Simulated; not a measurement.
# LuGaAs2: how the settings move a single-point run

How sensitive is a single-point run of LuGaAs2 to its settings? A reference run comes first, then six runs with altered input. The cell is built on a prototype (ordering on rocksalt) and needn't be the phase found in nature.

Method: reference: DFT, PBE, plane waves, PAW.

**1. The structure to begin with**

Symmetry: P4/mmm, No. 123, tetragonal system. Conventional cell: a = 3.898 Å, b = 3.898 Å, c = 5.712 Å, α = 90.00°, β = 90.00°, γ = 90.00°. Ga (site symmetry 4/mmm) has 6 As at 2.76 to 2.86 Å as nearest neighbours. As (site symmetry 4/mmm) is surrounded by 4 Lu at 2.76 Å and 2 Ga at 2.86 Å. Lu (site symmetry 4/mmm) has 6 As at 2.76 to 2.86 Å as nearest neighbours. As (site symmetry 4/mmm) has 4 Ga at 2.76 Å and 2 Lu at 2.86 Å as nearest neighbours.

As a file:

```xyz
4
Lattice="3.8976 0.0000 0.0000 0.0000 3.8976 0.0000 0.0000 0.0000 5.7119" Properties=species:S:1:pos:R:3 pbc="T T T"
Ga    0.0000    0.0000    0.0000
As    0.0000    0.0000    2.8559
Lu    1.9488    1.9488    2.8559
As    1.9488    1.9488    0.0000
```

**2. Reference**

input.yaml reads:

```yaml
crystal:
  lattice:
    - [3.897630403, 0.0, 0.0]
    - [0.0, 3.897630403, 0.0]
    - [0.0, 0.0, 5.7118711213]
  atoms:
    - { symbol: Ga, position: [0.0, 0.0, 0.0] }
    - { symbol: As, position: [0.0, 0.0, 0.5] }
    - { symbol: Lu, position: [0.5, 0.5, 0.5] }
    - { symbol: As, position: [0.5, 0.5, 0.0] }
kpoints:
  mp_grid: { grid: [4, 4, 4] }
hamiltonian:
  xc: pbe
scf:
  occupations: { method: fermi_dirac, width: 0.02 }
  n_extra_bands: 5
output:
  forces: true
  stress: true
  eigenvalues: true
  write_density: true
  write_potential: true
  elf: true
  volumetric_format: npy
```

Started as:

```sh
$ dft run input.yaml --threads 4 --pin off --max-ram 3686MiB --backend cpu --events-out ev --progress --plain --runs-dir out
```

What it wrote, cut to the lines that bear on the results:

```text
Warning: RAYON_NUM_THREADS=4 ignored (pool sized by the plan → 4); use --threads N
scf.n_extra_bands = 5 over 34 filled bands (N_el = 68.0): the run solves 39 bands
[...]
Pseudopotentials: kind: paw
Pseudopotential: Ga, paw, valence charge 13, recommended cutoff 420 eV (normal), Ga.paw
Pseudopotential: As, paw, valence charge 15, recommended cutoff 420 eV (normal), As.paw
Pseudopotential: Lu, paw, valence charge 25, recommended cutoff 420 eV (normal), Lu.paw
Functional definition: PBE
[...]
Crystal: 4 atoms, lattice volume = 86.772 Å³
Basis set: ecut = 420 eV, 1707 PW (Γ), exchange–correlation on 54×54×80 points (8 copies of the dense FFT grid, shifted against one another)
Bands: 39, of which v1, the nominal top of the filled ones, is band 34 counted from 1 (33 counted from 0)
Symmetry: 16 space group operations
Space group: P4/mmm (ITA 123), of the structure as read, at distance tolerance 4.4e-5 Å
k-points: 18 of 64
[...]
SCF iter   1: F=—  HF=-28230.096473 eV  |F-HF|=—  |Δ(HF+E_count)|=         —  Δρ=3.10e-3  dr2=1.80e-2  ethr=1.77e-3  ⟨swp⟩=6.2  Hψ=2857  notcnv=0
[...]
SCF iter   9: F=-28230.089412 eV  HF=-28230.089412 eV  |F-HF|=4.30e-8  |Δ(HF+E_count)|=   1.05e-7  Δρ=6.15e-6  dr2=5.36e-8  ethr=1.47e-10  ⟨swp⟩=14.9  Hψ=7779  notcnv=0
[...]
SCF converged after 9 iterations
Free energy (F): -28230.089412 eV
[...]
E sigma→0 (E₀):  -28230.087509 eV
Entropy (-TS):   -0.003805 eV (-0.951 meV/atom)
Fermi energy:    11.492558 eV
[...]
--- Forces (eV/Å), atoms counted from 1 ---
  atom   1  Ga     0.00000000     0.00000000     0.00000000
  atom   2  As     0.00000000     0.00000000     0.00000000
  atom   3  Lu     0.00000000     0.00000000     0.00000000
  atom   4  As     0.00000000     0.00000000     0.00000000
[...]
--- Stress (GPa, compression-positive) ---
        1.915338       0.000000       0.000000
        0.000000       1.915338       0.000000
        0.000000       0.000000       1.799362
  P = ⅓ Tr σ = 1.8767 GPa (18.767 kbar)
--- Band table (eV; the first three rows and the last of 18) ---
[...]
```

It took 1.9 s on 4 threads of Arm Neoverse V1, shared host; peak memory 0.45 GiB.

**3. Changing settings: mp_grid.grid [2, 2, 2]**

input.yaml: that of step 2 with these lines changed.

```diff
@@ -11,3 +11,3 @@
 kpoints:
-  mp_grid: { grid: [4, 4, 4] }
+  mp_grid: { grid: [2, 2, 2] }
 hamiltonian:
@@ -21,5 +21 @@
   eigenvalues: true
-  write_density: true
-  write_potential: true
-  elf: true
-  volumetric_format: npy
```

Started as:

```sh
$ dft run input.yaml --threads 4 --pin off --max-ram 3686MiB --backend cpu --events-out ev --progress --plain --runs-dir out
```

What it wrote, cut to the lines that bear on the results:

```text
Warning: RAYON_NUM_THREADS=4 ignored (pool sized by the plan → 4); use --threads N
scf.n_extra_bands = 5 over 34 filled bands (N_el = 68.0): the run solves 39 bands
[...]
[... 5 set-up lines as earlier in the session ...]
[...]
Crystal: 4 atoms, lattice volume = 86.772 Å³
Basis set: ecut = 420 eV, 1707 PW (Γ), exchange–correlation on 54×54×80 points (8 copies of the dense FFT grid, shifted against one another)
Bands: 39, of which v1, the nominal top of the filled ones, is band 34 counted from 1 (33 counted from 0)
[... 2 set-up lines as earlier in the session ...]
k-points: 6 of 8
[...]
SCF iter   1: F=—  HF=-28228.791349 eV  |F-HF|=—  |Δ(HF+E_count)|=         —  Δρ=1.09e-2  dr2=2.19e-1  ethr=1.77e-3  ⟨swp⟩=6.2  Hψ=941  notcnv=0
[...]
SCF iter  10: F=-28228.747844 eV  HF=-28228.747844 eV  |F-HF|=4.38e-8  |Δ(HF+E_count)|=   3.32e-7  Δρ=7.30e-6  dr2=3.70e-8  ethr=1.47e-10  ⟨swp⟩=10.2  Hψ=1358  notcnv=0
[...]
SCF converged after 10 iterations
Free energy (F): -28228.747844 eV
[...]
E sigma→0 (E₀):  -28228.743060 eV
Entropy (-TS):   -0.009569 eV (-2.392 meV/atom)
Fermi energy:    11.926897 eV
[...]
--- Forces (eV/Å), atoms counted from 1 ---
  atom   1  Ga     0.00000000     0.00000000     0.00000000
  atom   2  As    -0.00000000     0.00000000     0.00000000
  atom   3  Lu     0.00000000     0.00000000     0.00000000
  atom   4  As    -0.00000000     0.00000000     0.00000000
[...]
--- Stress (GPa, compression-positive) ---
        6.370139       0.000000       0.000000
        0.000000       6.370139       0.000000
        0.000000       0.000000      -1.905614
  P = ⅓ Tr σ = 3.6116 GPa (36.116 kbar)
--- Band table (eV; the first three rows and the last of 6) ---
[...]
```

Run time: 0.78 s. Hardware: 4 threads of Arm Neoverse V1, shared host; peak memory 0.4 GiB.

Changing the k-point mesh moves the energy by +335.4 meV/atom, and the pressure goes from 1.9 to 3.6 GPa. The energy is not variational in the mesh, so the sign tells nothing.

**4. Variant: preconditioner none**

input.yaml: that of step 2 with these lines changed.

```diff
@@ -17,2 +17,3 @@
   n_extra_bands: 5
+  mixing: { preconditioner: none }
 output:
@@ -21,5 +22 @@
   eigenvalues: true
-  write_density: true
-  write_potential: true
-  elf: true
-  volumetric_format: npy
```

Started as:

```sh
$ dft run input.yaml --threads 4 --pin off --max-ram 3686MiB --backend cpu --events-out ev --progress --plain --runs-dir out
```

What it wrote, cut to the lines that bear on the results:

```text
Warning: RAYON_NUM_THREADS=4 ignored (pool sized by the plan → 4); use --threads N
scf.n_extra_bands = 5 over 34 filled bands (N_el = 68.0): the run solves 39 bands
[...]
[... 5 set-up lines as earlier in the session ...]
[...]
Crystal: 4 atoms, lattice volume = 86.772 Å³
Basis set: ecut = 420 eV, 1707 PW (Γ), exchange–correlation on 54×54×80 points (8 copies of the dense FFT grid, shifted against one another)
Bands: 39, of which v1, the nominal top of the filled ones, is band 34 counted from 1 (33 counted from 0)
[... 2 set-up lines as earlier in the session ...]
k-points: 18 of 64
[...]
SCF iter   1: F=—  HF=-28230.096473 eV  |F-HF|=—  |Δ(HF+E_count)|=         —  Δρ=3.10e-3  dr2=1.80e-2  ethr=1.77e-3  ⟨swp⟩=6.2  Hψ=2857  notcnv=0
[...]
SCF iter   9: F=-28230.089412 eV  HF=-28230.089412 eV  |F-HF|=1.48e-8  |Δ(HF+E_count)|=   6.48e-8  Δρ=4.87e-6  dr2=1.23e-8  ethr=1.47e-10  ⟨swp⟩=10.0  Hψ=4063  notcnv=0
[...]
SCF converged after 9 iterations
Free energy (F): -28230.089412 eV
[...]
E sigma→0 (E₀):  -28230.087508 eV
Entropy (-TS):   -0.003807 eV (-0.952 meV/atom)
Fermi energy:    11.492535 eV
[...]
--- Forces (eV/Å), atoms counted from 1 ---
  atom   1  Ga    -0.00000000     0.00000000     0.00000000
  atom   2  As     0.00000000     0.00000000     0.00000000
  atom   3  Lu     0.00000000     0.00000000     0.00000000
  atom   4  As    -0.00000000    -0.00000000     0.00000000
[...]
--- Stress (GPa, compression-positive) ---
        1.915427       0.000000       0.000000
        0.000000       1.915427       0.000000
        0.000000       0.000000       1.799363
  P = ⅓ Tr σ = 1.8767 GPa (18.767 kbar)
--- Band table (eV; the first three rows and the last of 18) ---
[...]
```

Wall time 1.4 s (4 threads of Arm Neoverse V1, shared host); peak memory 0.44 GiB.

Energy and cycle count are those of the reference, so the change (mixing) left the result and the number of cycles as they were.

**5. Changed: ecutwfc 750**

input.yaml: that of step 2 with these lines changed.

```diff
@@ -21,5 +21,3 @@
   eigenvalues: true
-  write_density: true
-  write_potential: true
-  elf: true
-  volumetric_format: npy
+basis:
+  ecutwfc: 750
```

Started as:

```sh
$ dft run input.yaml --threads 4 --pin off --max-ram 3686MiB --backend cpu --events-out ev --progress --plain --runs-dir out
```

What it wrote, cut to the lines that bear on the results:

```text
Warning: RAYON_NUM_THREADS=4 ignored (pool sized by the plan → 4); use --threads N
scf.n_extra_bands = 5 over 34 filled bands (N_el = 68.0): the run solves 39 bands
[...]
[... 5 set-up lines as earlier in the session ...]
[...]
Crystal: 4 atoms, lattice volume = 86.772 Å³
Basis set: ecut = 750 eV, 4073 PW (Γ), exchange–correlation on 72×72×108 points (8 copies of the dense FFT grid, shifted against one another)
Bands: 39, of which v1, the nominal top of the filled ones, is band 34 counted from 1 (33 counted from 0)
[... 2 set-up lines as earlier in the session ...]
k-points: 18 of 64
[...]
SCF iter   1: F=—  HF=-28230.102575 eV  |F-HF|=—  |Δ(HF+E_count)|=         —  Δρ=3.07e-3  dr2=1.80e-2  ethr=1.77e-3  ⟨swp⟩=7.2  Hψ=2988  notcnv=0
[...]
SCF iter   9: F=-28230.093886 eV  HF=-28230.093886 eV  |F-HF|=3.58e-8  |Δ(HF+E_count)|=   8.29e-8  Δρ=7.44e-6  dr2=5.83e-8  ethr=1.47e-10  ⟨swp⟩=9.4  Hψ=4744  notcnv=0
[...]
SCF converged after 9 iterations
Free energy (F): -28230.093886 eV
[...]
E sigma→0 (E₀):  -28230.091982 eV
Entropy (-TS):   -0.003809 eV (-0.952 meV/atom)
Fermi energy:    11.492028 eV
[...]
--- Forces (eV/Å), atoms counted from 1 ---
  atom   1  Ga     0.00000000     0.00000000     0.00000000
  atom   2  As    -0.00000000    -0.00000000     0.00000000
  atom   3  Lu     0.00000000     0.00000000     0.00000000
  atom   4  As     0.00000000     0.00000000     0.00000000
[...]
--- Stress (GPa, compression-positive) ---
        1.908283       0.000000       0.000000
        0.000000       1.908283       0.000000
        0.000000       0.000000       1.795277
  P = ⅓ Tr σ = 1.8706 GPa (18.706 kbar)
--- Band table (eV; the first three rows and the last of 18) ---
[...]
```

Run time: 2.8 s. Hardware: 4 threads of Arm Neoverse V1, shared host; peak memory 0.57 GiB.

Changing the cutoff moves the energy by -1.1 meV/atom. More plane waves (750 against 420 eV) lower the energy, so the reference carries about that much basis error.

**6. Changed: ecutwfc 500**

input.yaml: that of step 2 with these lines changed.

```diff
@@ -21,5 +21,3 @@
   eigenvalues: true
-  write_density: true
-  write_potential: true
-  elf: true
-  volumetric_format: npy
+basis:
+  ecutwfc: 500
```

Started as:

```sh
$ dft run input.yaml --threads 4 --pin off --max-ram 3686MiB --backend cpu --events-out ev --progress --plain --runs-dir out
```

What it wrote, cut to the lines that bear on the results:

```text
Warning: RAYON_NUM_THREADS=4 ignored (pool sized by the plan → 4); use --threads N
scf.n_extra_bands = 5 over 34 filled bands (N_el = 68.0): the run solves 39 bands
[...]
[... 5 set-up lines as earlier in the session ...]
[...]
Crystal: 4 atoms, lattice volume = 86.772 Å³
Basis set: ecut = 500 eV, 2189 PW (Γ), exchange–correlation on 60×60×90 points (8 copies of the dense FFT grid, shifted against one another)
Bands: 39, of which v1, the nominal top of the filled ones, is band 34 counted from 1 (33 counted from 0)
[... 2 set-up lines as earlier in the session ...]
k-points: 18 of 64
[...]
SCF iter   1: F=—  HF=-28230.099570 eV  |F-HF|=—  |Δ(HF+E_count)|=         —  Δρ=3.07e-3  dr2=1.80e-2  ethr=1.77e-3  ⟨swp⟩=5.8  Hψ=2805  notcnv=0
[...]
SCF iter   9: F=-28230.092975 eV  HF=-28230.092975 eV  |F-HF|=2.59e-8  |Δ(HF+E_count)|=   3.65e-8  Δρ=4.88e-6  dr2=2.61e-8  ethr=1.47e-10  ⟨swp⟩=9.1  Hψ=3805  notcnv=0
[...]
SCF converged after 9 iterations
Free energy (F): -28230.092975 eV
[...]
E sigma→0 (E₀):  -28230.091071 eV
Entropy (-TS):   -0.003808 eV (-0.952 meV/atom)
Fermi energy:    11.492126 eV
[...]
--- Forces (eV/Å), atoms counted from 1 ---
  atom   1  Ga     0.00000000     0.00000000     0.00000000
  atom   2  As    -0.00000000     0.00000000     0.00000000
  atom   3  Lu     0.00000000     0.00000000     0.00000000
  atom   4  As     0.00000000     0.00000000     0.00000000
[...]
--- Stress (GPa, compression-positive) ---
        1.911077       0.000000       0.000000
        0.000000       1.911077       0.000000
        0.000000       0.000000       1.796776
  P = ⅓ Tr σ = 1.8730 GPa (18.730 kbar)
--- Band table (eV; the first three rows and the last of 18) ---
[...]
```

Run time: 2 s. Hardware: 4 threads of Arm Neoverse V1, shared host; peak memory 0.48 GiB.

Changing the cutoff moves the energy by -0.9 meV/atom. More plane waves (500 against 420 eV) lower the energy, so the reference carries about that much basis error.

**7. Changed: ecutwfc 200**

input.yaml: that of step 2 with these lines changed.

```diff
@@ -21,5 +21,3 @@
   eigenvalues: true
-  write_density: true
-  write_potential: true
-  elf: true
-  volumetric_format: npy
+basis:
+  ecutwfc: 200
```

Started as:

```sh
$ dft run input.yaml --threads 4 --pin off --max-ram 3686MiB --backend cpu --events-out ev --progress --plain --runs-dir out
```

What it wrote, cut to the lines that bear on the results:

```text
Warning: basis.ecutwfc = 200 eV is below the records' recommended 420 eV, and the density's cutoff is lower with it unless basis.ecutrho_ratio is high enough to keep the records' density cutoff: compare with a run at a higher cutoff
Warning: RAYON_NUM_THREADS=4 ignored (pool sized by the plan → 4); use --threads N
scf.n_extra_bands = 5 over 34 filled bands (N_el = 68.0): the run solves 39 bands
[...]
[... 5 set-up lines as earlier in the session ...]
[...]
Crystal: 4 atoms, lattice volume = 86.772 Å³
Basis set: ecut = 200 eV, 553 PW (Γ), exchange–correlation on 36×36×54 points (8 copies of the dense FFT grid, shifted against one another)
Bands: 39, of which v1, the nominal top of the filled ones, is band 34 counted from 1 (33 counted from 0)
[... 2 set-up lines as earlier in the session ...]
k-points: 18 of 64
[...]
SCF iter   1: F=—  HF=-28212.171489 eV  |F-HF|=—  |Δ(HF+E_count)|=         —  Δρ=4.76e-2  dr2=9.27e-1  ethr=1.77e-3  ⟨swp⟩=4.5  Hψ=2129  notcnv=0
[...]
SCF iter   9: F=-28204.417243 eV  HF=-28204.417243 eV  |F-HF|=1.94e-8  |Δ(HF+E_count)|=   1.80e-8  Δρ=3.92e-6  dr2=2.02e-8  ethr=1.47e-10  ⟨swp⟩=5.7  Hψ=2168  notcnv=0
[...]
SCF converged after 9 iterations
Free energy (F): -28204.417243 eV
[...]
E sigma→0 (E₀):  -28204.415300 eV
Entropy (-TS):   -0.003887 eV (-0.972 meV/atom)
Fermi energy:    11.265183 eV
[...]
--- Forces (eV/Å), atoms counted from 1 ---
  atom   1  Ga    -0.00000000    -0.00000000     0.00000000
  atom   2  As    -0.00000000     0.00000000     0.00000000
  atom   3  Lu     0.00000000     0.00000000     0.00000000
  atom   4  As     0.00000000    -0.00000000     0.00000000
[...]
--- Stress (GPa, compression-positive) ---
        1.557872       0.000000       0.000000
        0.000000       1.557872       0.000000
        0.000000       0.000000       1.610473
  P = ⅓ Tr σ = 1.5754 GPa (15.754 kbar)
--- Band table (eV; the first three rows and the last of 18) ---
[...]
```

It took 0.76 s on 4 threads of Arm Neoverse V1, shared host; peak memory 0.35 GiB.

Changing the cutoff moves the energy by +6.42 eV/atom, and the pressure goes from 1.9 to 1.6 GPa. The lower cutoff gives the higher energy: the smaller basis describes the state less well. The log warns that the cutoff is under what these potentials recommend, so the shift is basis error.

**8. Changed: mp_grid.grid [8, 8, 1]**

input.yaml: that of step 2 with these lines changed.

```diff
@@ -11,3 +11,3 @@
 kpoints:
-  mp_grid: { grid: [4, 4, 4] }
+  mp_grid: { grid: [8, 8, 1] }
 hamiltonian:
@@ -21,5 +21 @@
   eigenvalues: true
-  write_density: true
-  write_potential: true
-  elf: true
-  volumetric_format: npy
```

Started as:

```sh
$ dft run input.yaml --threads 4 --pin off --max-ram 3686MiB --backend cpu --events-out ev --progress --plain --runs-dir out
```

What it wrote, cut to the lines that bear on the results:

```text
Warning: RAYON_NUM_THREADS=4 ignored (pool sized by the plan → 4); use --threads N
scf.n_extra_bands = 5 over 34 filled bands (N_el = 68.0): the run solves 39 bands
[...]
[... 5 set-up lines as earlier in the session ...]
[...]
Crystal: 4 atoms, lattice volume = 86.772 Å³
Basis set: ecut = 420 eV, 1707 PW (Γ), exchange–correlation on 54×54×80 points (8 copies of the dense FFT grid, shifted against one another)
Bands: 39, of which v1, the nominal top of the filled ones, is band 34 counted from 1 (33 counted from 0)
[... 2 set-up lines as earlier in the session ...]
k-points: 15 of 64
[...]
SCF iter   1: F=—  HF=-28229.621626 eV  |F-HF|=—  |Δ(HF+E_count)|=         —  Δρ=1.17e-2  dr2=2.57e-1  ethr=1.77e-3  ⟨swp⟩=5.9  Hψ=2370  notcnv=0
[...]
SCF iter  11: F=-28229.541686 eV  HF=-28229.541686 eV  |F-HF|=8.87e-9  |Δ(HF+E_count)|=   4.80e-9  Δρ=2.74e-6  dr2=9.91e-9  ethr=1.47e-10  ⟨swp⟩=9.6  Hψ=3144  notcnv=0
[...]
SCF converged after 11 iterations
Free energy (F): -28229.541686 eV
[...]
E sigma→0 (E₀):  -28229.538822 eV
Entropy (-TS):   -0.005727 eV (-1.432 meV/atom)
Fermi energy:    11.575445 eV
[...]
--- Forces (eV/Å), atoms counted from 1 ---
  atom   1  Ga    -0.00000000     0.00000000     0.00000000
  atom   2  As    -0.00000000     0.00000000     0.00000000
  atom   3  Lu     0.00000000    -0.00000000     0.00000000
  atom   4  As     0.00000000     0.00000000     0.00000000
[...]
--- Stress (GPa, compression-positive) ---
       -0.868785       0.000000       0.000000
        0.000000      -0.868785       0.000000
        0.000000       0.000000      15.016621
  P = ⅓ Tr σ = 4.4264 GPa (44.264 kbar)
--- Band table (eV; the first three rows and the last of 15) ---
[...]
```

Run time: 1.4 s. Hardware: 4 threads of Arm Neoverse V1, shared host; peak memory 0.44 GiB.

Changing the k-point mesh moves the energy by +136.9 meV/atom, and the pressure goes from 1.9 to 4.4 GPa. The energy is not variational in the mesh, so the sign tells nothing.

**9. Side by side**

| run | ending | energy change | pressure (GPa) | gap (eV) | force (eV/Å) | cycles | time |
| --- | --- | --- | --- | --- | --- | --- | --- |
| reference | converged | 0 | 1.9 | 0.00 | 0.00 | 9 | 1.9 s |
| 1: mp_grid.grid [2, 2, 2] | converged | +335.4 meV/atom | 3.6 | 0.00 | 0.00 | 10 | 0.78 s |
| 2: preconditioner none | converged | 0.0 meV/atom | 1.9 | 0.00 | 0.00 | 9 | 1.4 s |
| 3: ecutwfc 750 | converged | -1.1 meV/atom | 1.9 | 0.00 | 0.00 | 9 | 2.8 s |
| 4: ecutwfc 500 | converged | -0.9 meV/atom | 1.9 | 0.00 | 0.00 | 9 | 2 s |
| 5: ecutwfc 200 | converged | +6.42 eV/atom | 1.6 | 0.00 | 0.00 | 9 | 0.76 s |
| 6: mp_grid.grid [8, 8, 1] | converged | +136.9 meV/atom | 4.4 | 0.00 | 0.00 | 11 | 1.4 s |

Times don't compare one to one where runs were asked for different outputs or read a saved state (see the inputs); cycles may leave out searches for a lower state.

Residual by cycle in the longest SCF loop of each run; runs are numbered as in the table. The quantity is the density residual dr2, in eV.

```
cycle  reference   run 1    run 2    run 3    run 4   run 5    run 6
    1      0.018   0.219    0.018    0.018    0.018   0.927    0.257
    2    0.00994  0.0508   0.0227  0.00999  0.00991    3.69     0.09
    3     5.4e-4  0.0433  0.00379  0.00114   8.3e-4  0.0185  0.00923
    4     2.2e-4  0.0024   3.8e-4   3.2e-4   2.7e-4  7.2e-4  0.00434
    5     8.3e-5  4.9e-4   5.0e-6   1.6e-4   1.2e-4  3.2e-4   0.0012
    6     3.5e-5  2.8e-4   1.7e-5   2.1e-5   1.5e-5  2.1e-5   5.4e-4
    7     3.4e-6  4.2e-5   4.3e-6   2.0e-6   2.2e-6  2.2e-6   1.7e-5
    8     3.0e-7  2.1e-6   1.0e-7   9.9e-7   2.8e-7  2.2e-7   1.8e-6
    9     5.4e-8  4.4e-7   1.2e-8   5.8e-8   2.6e-8  2.0e-8   4.4e-6
   10          -  3.7e-8        -        -        -       -   1.6e-7
   11          -       -        -        -        -       -   9.9e-9
```

Of the converged runs whose energies compare with the reference's, «ecutwfc 200» moves the energy most (+6.42 eV/atom) and «preconditioner none» least (0.0 meV/atom). Run 5 ran under the cutoff that the potentials recommend, as the log warns, so basis error is mixed into its values, and swamps them where the cutoff is far short. Of the variants the dearest is «ecutwfc 750» (2.8 s), the cheapest «ecutwfc 200» (0.76 s), on a shared host.
